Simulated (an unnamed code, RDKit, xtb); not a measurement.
# Isomers of C5H6FNO2, a sample narrowed down

Which of a sample of isomers of C5H6FNO2 is the most stable in the gas at 298.15 K, and what are its properties? The sample is small against all isomers, and the most stable one of this formula need not be in it.

Plan: many cheap relaxations first (GFN2-xTB), then density-functional screening, relaxation at PBE0-D3(BJ)/def2-SVP, vibrations (at GFN2-xTB) and a final energy. The numbers are computed, not measured.

**1. Possible bonding patterns**

Isomers were taken from a list of plausible structures; this is a sample, not all of them. That gives 14 candidates.

| label | SMILES | spin |
| --- | --- | --- |
| c020 | COCc1cnc(F)o1 | singlet |
| c040 | COc1nc(C)oc1F | singlet |
| c077 | N#CC1(CF)OCCO1 | singlet |
| c137 | CO/C(F)=C\OCC#N | singlet |
| c150 | C=CC(=N)[C@H](F)C(=O)O | singlet |
| c220 | N#C[C@H]1CO[C@@H](F)OC1 | singlet |
| c271 | N=C1C[C@@H](F)[C@H]1OC=O | singlet |
| c460 | C=C(C=N)C(=O)OCF | singlet |
| c635 | N#C[C@H](CCF)OC=O | singlet |
| c742 | COC(=O)[C@H](F)CC#N | singlet |
| c788 | N#C[C@H](F)COCC=O | singlet |
| c830 | N#C[C@]1(F)COCCO1 | singlet |
| c915 | COCc1ncc(F)o1 | singlet |
| c922 | NC(=O)C1=CO[C@H](F)C1 | singlet |

Candidates are built by distance geometry, with a force field where one applies, in up to four conformers (letters a to d).

**2. First filter: tight binding**

All 40 starts are relaxed the same way. One of them, c077b (taken from a list of plausible isomers, embedded by distance geometry and MMFF94), in full:

The input, start.xyz:

```xyz
15
c077b
C      1.620645     1.059555     0.142081
C      0.210986     0.854078    -0.126137
C     -0.506274     0.294855     1.133193
C     -0.873401     0.508444    -2.123199
C     -0.643625     1.969604    -1.901644
F      0.056000    -0.868083     1.575865
N      2.749621     1.302691     0.291259
O      0.000546    -0.104624    -1.197444
O     -0.495272     2.052520    -0.503099
H     -1.561274     0.084531     0.982352
H     -0.427969     1.031743     1.964090
H     -0.703321     0.178002    -3.176113
H     -1.880912     0.211656    -1.879409
H      0.260520     2.302046    -2.410631
H     -1.506362     2.587059    -2.237806
```

The run is started by

```
$ xtb start.xyz --gfn 2 --opt
```

What it wrote, shortened:

```text
* xtb version 6.7.1
[...]
          :  # basis functions                  42          :
[...]
          :  # electrons                        50          :
[...]
          :  Hamiltonian                  GFN2-xTB          :
[...]
          :  net charge                          0          :
          :  unpaired electrons                  0          :
[...]
   *** convergence criteria satisfied after 11 iterations ***
[...]
   *** GEOMETRY OPTIMIZATION CONVERGED AFTER 42 ITERATIONS ***
[...]
   *** convergence criteria satisfied after 3 iterations ***
[...]
         ::                     SUMMARY                     ::
         :::::::::::::::::::::::::::::::::::::::::::::::::::::
         :: total energy             -29.500316004463 Eh    ::
         :: gradient norm              0.000865175424 Eh/a0 ::
         :: HOMO-LUMO gap              5.090957194063 eV    ::
         ::.................................................::
         :: SCC energy               -29.784820931641 Eh    ::
         :: -> isotropic ES            0.057874950963 Eh    ::
         :: -> anisotropic ES          0.002137568212 Eh    ::
         :: -> anisotropic XC          0.010011952741 Eh    ::
         :: -> dispersion             -0.010484314571 Eh    ::
         :: repulsion energy           0.284504927178 Eh    ::
         :: add. restraining           0.000000000000 Eh    ::
         :: total charge               0.000000000000 e     ::
         :::::::::::::::::::::::::::::::::::::::::::::::::::::
[...]
        25        2.0000           -0.4326223             -11.7723 (HOMO)
        26                         -0.2455331              -6.6813 (LUMO)
[...]
     #   Z          covCN         q      C6AA      α(0)
     1   6          1.897     0.102    28.579     8.634
     2   6          3.809     0.287    16.271     5.742
     3   6          3.612     0.103    19.349     6.350
     4   6          3.760     0.075    19.374     6.275
     5   6          3.740     0.074    19.412     6.286
     6   9          0.784    -0.227    11.519     4.009
     7   7          0.911    -0.171    24.713     7.190
     8   8          1.704    -0.308    19.135     5.906
     9   8          1.702    -0.327    19.469     5.957
    10   1          0.924     0.085     1.929     2.172
    11   1          0.924     0.079     1.987     2.204
    12   1          0.924     0.046     2.366     2.405
    13   1          0.925     0.068     2.113     2.273
    14   1          0.924     0.050     2.316     2.380
[...]
     #   Z sym  total        # sym  WBO       # sym  WBO       # sym  WBO
 ---------------------------------------------------------------------------
     1   6      3.941 --     7      2.899     2      0.965
     2   6      3.933 --     8      0.968     1      0.965     9      0.954
                             3      0.947
     3   6      3.905 --    11      0.965    10      0.963     6      0.959
                             2      0.947
     4   6      3.944 --     5      0.985     8      0.976    12      0.972
                            13      0.972
     5   6      3.941 --     4      0.985    14      0.973     9      0.973
                            15      0.972
     6   9      1.023 --     3      0.959
     7   7      3.027 --     1      2.899
     8   8      2.097 --     4      0.976     2      0.968
     9   8      2.078 --     5      0.973     2      0.954
[...]
molecular dipole:
                 x           y           z       tot (Debye)
 q only:       -0.984       0.654      -0.785
   full:       -1.424       0.757      -0.868       4.654
molecular quadrupole (traceless):
[...]
          | TOTAL ENERGY              -29.500316004463 Eh   |
          | GRADIENT NORM               0.000865175424 Eh/α |
          | HOMO-LUMO GAP               5.090957194063 eV   |
           -------------------------------------------------
[...]
```

Hardware: 4 threads of Arm Neoverse V1, shared host.

**3. What the search left**

40 of the 40 relaxations converged; 1 ended on a minimum already found. 39 distinct structures remain, the lowest 22 here:

| label | start | SMILES after | spin | energy (kcal/mol) |
| --- | --- | --- | --- | --- |
| c040a | drawn | COc1nc(C)oc1F | singlet | 0.0 |
| c922b | drawn | NC(=O)C1=CO[C@H](F)C1 | singlet | 4.4 |
| c922a | drawn | NC(=O)C1=CO[C@H](F)C1 | singlet | 4.8 |
| c020b | drawn | COCc1cnc(F)o1 | singlet | 9.0 |
| c020c | drawn | COCc1cnc(F)o1 | singlet | 9.2 |
| c020a | drawn | COCc1cnc(F)o1 | singlet | 10.3 |
| c915a | drawn | COCc1ncc(F)o1 | singlet | 10.9 |
| c915c | drawn | COCc1ncc(F)o1 | singlet | 12.1 |
| c915b | drawn | COCc1ncc(F)o1 | singlet | 13.1 |
| c220a | drawn | N#C[C@H]1CO[C@@H](F)OC1 | singlet | 20.6 |
| c742a | drawn | COC(=O)[C@H](F)CC#N | singlet | 27.0 |
| c742c | drawn | COC(=O)[C@H](F)CC#N | singlet | 27.0 |
| c742b | drawn | COC(=O)[C@H](F)CC#N | singlet | 27.0 |
| c742d | drawn | COC(=O)[C@H](F)CC#N | singlet | 28.4 |
| c635b | drawn | N#C[C@H](CCF)OC=O | singlet | 31.8 |
| c635a | drawn | N#C[C@H](CCF)OC=O | singlet | 31.9 |
| c271a | drawn | N=C1C[C@@H](F)[C@H]1OC=O | singlet | 32.0 |
| c635c | drawn | N#C[C@H](CCF)OC=O | singlet | 32.4 |
| c271c | drawn | N=C1C[C@@H](F)[C@H]1OC=O | singlet | 32.6 |
| c271b | drawn | N=C1C[C@@H](F)[C@H]1OC=O | singlet | 32.6 |
| c635d | drawn | N#C[C@H](CCF)OC=O | singlet | 32.7 |
| c077b | drawn | N#CC1(CF)OCCO1 | singlet | 34.8 |

**4. Second filter: single points**

A choice of the minima (the low ones first, few conformers of a pattern, up to a cap) and the lowest that fell apart get a single point at r2SCAN-D4/def2-SVP on the tight-binding geometry, and one at HF/STO-3G for comparison. The lowest singlets are also tried as triplets at the same geometry (label ending in t). Within 30 kcal/mol but not screened, among others: c020a, c915b, c742b, c742d. The first, c040a:

The input, input.yaml:

```yaml
crystal:
  periodic: [false, false, false]
  atoms:
    - {symbol: C, position_ang: [0.698914, -2.012844, 1.026490]}
    - {symbol: C, position_ang: [1.640064, 0.025402, 0.444038]}
    - {symbol: C, position_ang: [0.676350, 1.927869, 0.464009]}
    - {symbol: C, position_ang: [-0.297272, 3.031946, 0.603752]}
    - {symbol: C, position_ang: [2.533491, 0.970503, 0.030806]}
    - {symbol: F, position_ang: [3.803141, 0.918180, -0.353113]}
    - {symbol: "N", position_ang: [0.463342, 0.672154, 0.712453]}
    - {symbol: O, position_ang: [1.833525, -1.292347, 0.577353]}
    - {symbol: O, position_ang: [1.928213, 2.181709, 0.041012]}
    - {symbol: H, position_ang: [1.015941, -3.051156, 1.092407]}
    - {symbol: H, position_ang: [0.373173, -1.651465, 2.004236]}
    - {symbol: H, position_ang: [-0.128041, -1.911910, 0.319853]}
    - {symbol: H, position_ang: [0.073102, 3.770925, 1.311976]}
    - {symbol: H, position_ang: [-0.444357, 3.525695, -0.355114]}
    - {symbol: H, position_ang: [-1.238833, 2.624650, 0.955866]}
basis:
  gaussian: {orbitals: def2-SVP}
hamiltonian: {xc: r2scan, dispersion: d4}
scf: {lower_state_search: "off"}
```

The run is started by

```
$ dft run input.yaml --threads 4 --pin off --max-ram 7830MiB --events-out events.jsonl --progress --plain --runs-dir runs
```

What it wrote, shortened:

```text
Warning: RAYON_NUM_THREADS=4 ignored (pool sized by the plan → 4); use --threads N
Functional definition: r2SCAN
  name "r2SCAN"
[...]
1744 factors; their error is unknown
[...]
mean field -13565.25367489 eV, -498.5138776932 hartree, gradient 2.6e-6 eV, S^2 0.000000; 0 other end points of the search recorded, 0 dependent functions left out
reference -13565.25368508 eV, -498.5138780675 hartree; 34, 34 occupied and 122, 122 virtual orbitals, 1744 factors
Total energy: -13565.34842539 eV, -498.5173597096 hartree
Checks for a lower state left out: stability, starts, cluster_reference, orbital_swaps, neighbouring_geometries, increment
```

It took 2.6 s on 4 threads of Arm Neoverse V1, shared host; peak memory 0.21 GiB.

Relative energies in kcal/mol, each column from its lowest structure that stays in one piece:

| label | SMILES | spin | GFN2-xTB | HF/STO-3G | r2SCAN-D4/def2-SVP |
| --- | --- | --- | --- | --- | --- |
| c922b | NC(=O)C1=CO[C@H](F)C1 | singlet | 4.4 | 23.3 | 0.0 |
| c922a | NC(=O)C1=CO[C@H](F)C1 | singlet | 4.8 | 23.9 | 0.4 |
| c742a | COC(=O)[C@H](F)CC#N | singlet | 27.0 | 24.4 | 17.7 |
| c742c | COC(=O)[C@H](F)CC#N | singlet | 27.0 | 23.1 | 17.8 |
| c040a | COc1nc(C)oc1F | singlet | 0.0 | 8.2 | 25.0 |
| c220a | N#C[C@H]1CO[C@@H](F)OC1 | singlet | 20.6 | 0.0 | 25.9 |
| c020c | COCc1cnc(F)o1 | singlet | 9.2 | 14.8 | 29.8 |
| c020b | COCc1cnc(F)o1 | singlet | 9.0 | 14.7 | 30.1 |
| c915a | COCc1ncc(F)o1 | singlet | 10.9 | 15.2 | 33.2 |
| c915c | COCc1ncc(F)o1 | singlet | 12.1 | 15.5 | 33.4 |
| c922bt | NC(=O)C1=CO[C@H](F)C1 | triplet | – | – | 80.5 |
| c742at | COC(=O)[C@H](F)CC#N | triplet | – | – | 138.7 |

Measured from c922b, GFN2-xTB misplaces c040a by 29 kcal/mol against r2SCAN-D4/def2-SVP, so minima dropped on its energies alone could hide the lowest isomer.

**5. Refinement at PBE0-D3(BJ)/def2-SVP**

3 candidates are relaxed at PBE0-D3(BJ)/def2-SVP (chosen among the lowest in one piece, one conformer a pattern). The first, c922b:

The input, input.yaml:

```yaml
crystal:
  periodic: [false, false, false]
  atoms:
    - {symbol: C, position_ang: [-0.424026, 0.383891, 1.059794]}
    - {symbol: C, position_ang: [-0.019318, 0.547869, -0.345119]}
    - {symbol: C, position_ang: [1.017081, -0.072030, -0.918423]}
    - {symbol: C, position_ang: [0.284178, 1.223009, -2.577802]}
    - {symbol: C, position_ang: [-0.680461, 1.410821, -1.394400]}
    - {symbol: F, position_ang: [0.994781, 2.384252, -2.785358]}
    - {symbol: "N", position_ang: [-1.498184, 1.122759, 1.439568]}
    - {symbol: O, position_ang: [0.146047, -0.366095, 1.824358]}
    - {symbol: O, position_ang: [1.187998, 0.215934, -2.234291]}
    - {symbol: H, position_ang: [-1.949949, 1.780529, 0.832240]}
    - {symbol: H, position_ang: [-1.798214, 1.060578, 2.397695]}
    - {symbol: H, position_ang: [1.712855, -0.769703, -0.491432]}
    - {symbol: H, position_ang: [-0.184667, 0.989261, -3.541099]}
    - {symbol: H, position_ang: [-1.687311, 1.067636, -1.637067]}
    - {symbol: H, position_ang: [-0.713360, 2.466957, -1.122301]}
basis:
  gaussian:
    orbitals: def2-SVP
magnetization:
  spin_polarized: false
hamiltonian:
  xc: {name: PBE0}
  dispersion: d3bj
scf:
  lower_state_search: off
relax:
  f_tol: 0.006
```

The run is started by

```
$ dft run input.yaml --threads 4 --pin off --max-ram 7830MiB --events-out events.jsonl --progress --plain --runs-dir runs
```

What it wrote, shortened:

```text
Warning: RAYON_NUM_THREADS=4 ignored (pool sized by the plan → 4); use --threads N
[...]
Functional definition: PBE0
  name "PBE0"
[...]
1756 factors; integrals over basis functions are off by at most 2.9e-4 eV
[...]
mean field -13558.79165387 eV, -498.2764028007 hartree, gradient 3.7e-6 eV, S^2 0.000000; 0 other end points of the search recorded, 0 dependent functions left out
[...]
reference -13558.79167884 eV, -498.2764037184 hartree; 34, 34 occupied and 122, 122 virtual orbitals, 1756 factors
relax step   1: F+E_penalty+E_count = -13559.10732246 eV  Δ(F+E_penalty+E_count) = +0.000e0 eV  max|allowed force component| = 9.270e-1 eV/Å  Δτ_max = 0.0000 Å  (18 SCF iters, accepted)
[...]
relax step   3: F+E_penalty+E_count = -13559.14154392 eV  Δ(F+E_penalty+E_count) = -7.152e-3 eV  max|allowed force component| = 9.367e-2 eV/Å  Δτ_max = 0.0336 Å  (22 SCF iters, accepted)
[...]
Atom 6 at    -1.485332     1.132473     1.471580 Å, force    -0.005446    -0.000007    -0.000551 eV/Å
Atom 7 at     0.187436    -0.352395     1.809502 Å, force     0.001952    -0.003109     0.003564 eV/Å
Atom 8 at     1.155797     0.187508    -2.240251 Å, force     0.003663    -0.003038     0.001177 eV/Å
Atom 9 at    -1.939741     1.812784     0.881950 Å, force     0.001263     0.000466     0.001331 eV/Å
Atom 10 at    -1.750098     1.073342     2.445501 Å, force     0.000258     0.000922    -0.000356 eV/Å
Atom 11 at     1.677420    -0.792954    -0.479000 Å, force    -0.000277     0.000156    -0.003430 eV/Å
Atom 12 at    -0.123826     1.051480    -3.571210 Å, force    -0.000100    -0.000818     0.000481 eV/Å
Atom 13 at    -1.692754     0.979521    -1.713794 Å, force     0.000555     0.000495    -0.000319 eV/Å
Atom 14 at    -0.824318     2.450976    -1.192111 Å, force    -0.000051    -0.000412     0.000273 eV/Å
Dipole moment:    -0.728976     0.375896    -0.278215 e Å
Checks for a lower state left out: stability, starts, cluster_reference, orbital_swaps, neighbouring_geometries, increment
```

It took 29 s on 4 threads of Arm Neoverse V1, shared host; peak memory 0.44 GiB.

Energy change by step (eV): 0.0000, -0.0271, -0.0342, -0.0353, -0.0364, -0.0368, -0.0372, -0.0373, -0.0374.

After the run. Bond lengths: C1–C2 1.476 Å, C2–C3 1.341 Å, C2–C5 1.505 Å, C4–C5 1.530 Å, C4–F6 1.361 Å, C1–N7 1.363 Å, C1–O8 1.217 Å, C3–O9 1.351 Å, C4–O9 1.406 Å, N7–H10 1.008 Å, N7–H11 1.011 Å, C3–H12 1.089 Å, C4–H13 1.100 Å, C5–H14 1.103 Å, C5–H15 1.102 Å. Some angles: C1–C2–C3 123.1°, C1–C2–C5 129.7°, C3–C2–C5 107.1°, C2–C1–N7 115.2°, C2–C1–O8 122.5°, N7–C1–O8 122.4°, C2–C3–O9 114.5°, C2–C5–C4 101.5°, C5–C4–F6 110.2°, C5–C4–O9 106.5°.

**6. The relaxed candidates**

| label | spin | r2SCAN-D4/def2-SVP (kcal/mol) | PBE0-D3(BJ)/def2-SVP, relaxed (kcal/mol) | time |
| --- | --- | --- | --- | --- |
| c922b | singlet | 0.0 | 0.0 | 29 s |
| c742a | singlet | 17.7 | 18.7 | 58 s |
| c040a | singlet | 25.0 | 24.9 | 16 s |

c922b: Bond lengths: C1–C2 1.476 Å, C2–C3 1.341 Å, C2–C5 1.505 Å, C4–C5 1.530 Å, C4–F6 1.361 Å, C1–N7 1.363 Å, C1–O8 1.217 Å, C3–O9 1.351 Å, C4–O9 1.406 Å, N7–H10 1.008 Å, N7–H11 1.011 Å, C3–H12 1.089 Å, C4–H13 1.100 Å, C5–H14 1.103 Å, C5–H15 1.102 Å. Some angles: C1–C2–C3 123.1°, C1–C2–C5 129.7°, C3–C2–C5 107.1°, C2–C1–N7 115.2°, C2–C1–O8 122.5°, N7–C1–O8 122.4°, C2–C3–O9 114.5°, C2–C5–C4 101.5°, C5–C4–F6 110.2°, C5–C4–O9 106.5°.

c742a: Bond lengths: C2–C3 1.523 Å, C3–C4 1.526 Å, C4–C5 1.458 Å, C3–F6 1.359 Å, C5–N7 1.156 Å, C1–O8 1.422 Å, C2–O8 1.319 Å, C2–O9 1.203 Å, C1–H10 1.100 Å, C1–H11 1.095 Å, C1–H12 1.099 Å, C3–H13 1.105 Å, C4–H14 1.101 Å, C4–H15 1.101 Å. Some angles: C2–C3–C4 110.2°, C2–C3–F6 112.3°, C4–C3–F6 110.4°, C3–C2–O8 112.8°, C3–C2–O9 121.6°, O8–C2–O9 125.6°, C3–C4–C5 112.5°, C4–C5–N7 179.0°, C1–O8–C2 115.9°, C2–C3–H13 106.6°.

c040a: Bond lengths: C3–C4 1.478 Å, C2–C5 1.361 Å, C5–F6 1.306 Å, C2–N7 1.372 Å, C3–N7 1.297 Å, C1–O8 1.409 Å, C2–O8 1.334 Å, C3–O9 1.351 Å, C5–O9 1.348 Å, C1–H10 1.097 Å, C1–H11 1.102 Å, C1–H12 1.102 Å, C4–H13 1.101 Å, C4–H14 1.101 Å, C4–H15 1.096 Å. Some angles: C4–C3–N7 128.7°, C4–C3–O9 118.3°, N7–C3–O9 113.0°, C2–C5–F6 134.6°, C2–C5–O9 108.5°, F6–C5–O9 116.9°, C5–C2–N7 107.8°, C5–C2–O8 127.6°, N7–C2–O8 124.6°, C2–N7–C3 105.8°.

**7. Are they minima? Harmonic frequencies**

The lowest few in one piece go on as finalists. In this search the thermal terms come from GFN2-xTB at its own nearest minimum. The first, c922b:

The input, start.xyz:

```xyz
15
c922b
C     -0.412975     0.397300     1.061605
C     -0.041846     0.566273    -0.356452
C      0.985466    -0.080723    -0.926840
C      0.302825     1.253228    -2.577709
C     -0.705030     1.382813    -1.433306
F      1.054429     2.384043    -2.673102
N     -1.485332     1.132473     1.471580
O      0.187436    -0.352395     1.809502
O      1.155797     0.187508    -2.240251
H     -1.939741     1.812784     0.881950
H     -1.750098     1.073342     2.445501
H      1.677420    -0.792954    -0.479000
H     -0.123826     1.051480    -3.571210
H     -1.692754     0.979521    -1.713794
H     -0.824318     2.450976    -1.192111
```

The run is started by

```
$ xtb start.xyz --gfn 2 --ohess tight
```

What it wrote, shortened:

```text
* xtb version 6.7.1
[...]
          :  # basis functions                  42          :
[...]
          :  # electrons                        50          :
[...]
          :  Hamiltonian                  GFN2-xTB          :
[...]
          :  net charge                          0          :
          :  unpaired electrons                  0          :
[...]
   *** convergence criteria satisfied after 11 iterations ***
[...]
   *** GEOMETRY OPTIMIZATION CONVERGED AFTER 10 ITERATIONS ***
[...]
   *** convergence criteria satisfied after 3 iterations ***
[...]
         ::                     SUMMARY                     ::
         :::::::::::::::::::::::::::::::::::::::::::::::::::::
         :: total energy             -29.548761332712 Eh    ::
         :: gradient norm              0.000298523618 Eh/a0 ::
         :: HOMO-LUMO gap              3.792720330190 eV    ::
         ::.................................................::
         :: SCC energy               -29.836535909098 Eh    ::
         :: -> isotropic ES            0.070079497445 Eh    ::
         :: -> anisotropic ES          0.002142962501 Eh    ::
         :: -> anisotropic XC         -0.002274118932 Eh    ::
         :: -> dispersion             -0.010332212297 Eh    ::
         :: repulsion energy           0.287774576387 Eh    ::
         :: add. restraining           0.000000000000 Eh    ::
         :: total charge               0.000000000000 e     ::
         :::::::::::::::::::::::::::::::::::::::::::::::::::::
[...]
        25        2.0000           -0.4054054             -11.0316 (HOMO)
        26                         -0.2660255              -7.2389 (LUMO)
[...]
molecular dipole:
                 x           y           z       tot (Debye)
 q only:       -1.443       0.501      -0.253
   full:       -1.704       0.666      -0.420       4.772
molecular quadrupole (traceless):
[...]
          | TOTAL ENERGY              -29.548761332711 Eh   |
          | TOTAL ENTHALPY            -29.431580346885 Eh   |
          | TOTAL FREE ENERGY         -29.474707904848 Eh   |
          | GRADIENT NORM               0.000298671540 Eh/α |
[...]
```

**8. Thermal terms of the finalists**

As xtb prints them, at 298.15 K, with its own treatment of low modes:

| label | SMILES | spin | lowest mode (cm⁻¹) | zero-point (kcal/mol) | G − E (kcal/mol) |
| --- | --- | --- | --- | --- | --- |
| c922b | NC(=O)C1=CO[C@H](F)C1 | singlet | 59 | 67.6 | 46.5 |
| c742a | COC(=O)[C@H](F)CC#N | singlet | 28 | 66.2 | 43.7 |
| c040a | COc1nc(C)oc1F | singlet | 59 | 67.3 | 45.6 |

[end of part 1 of 2]
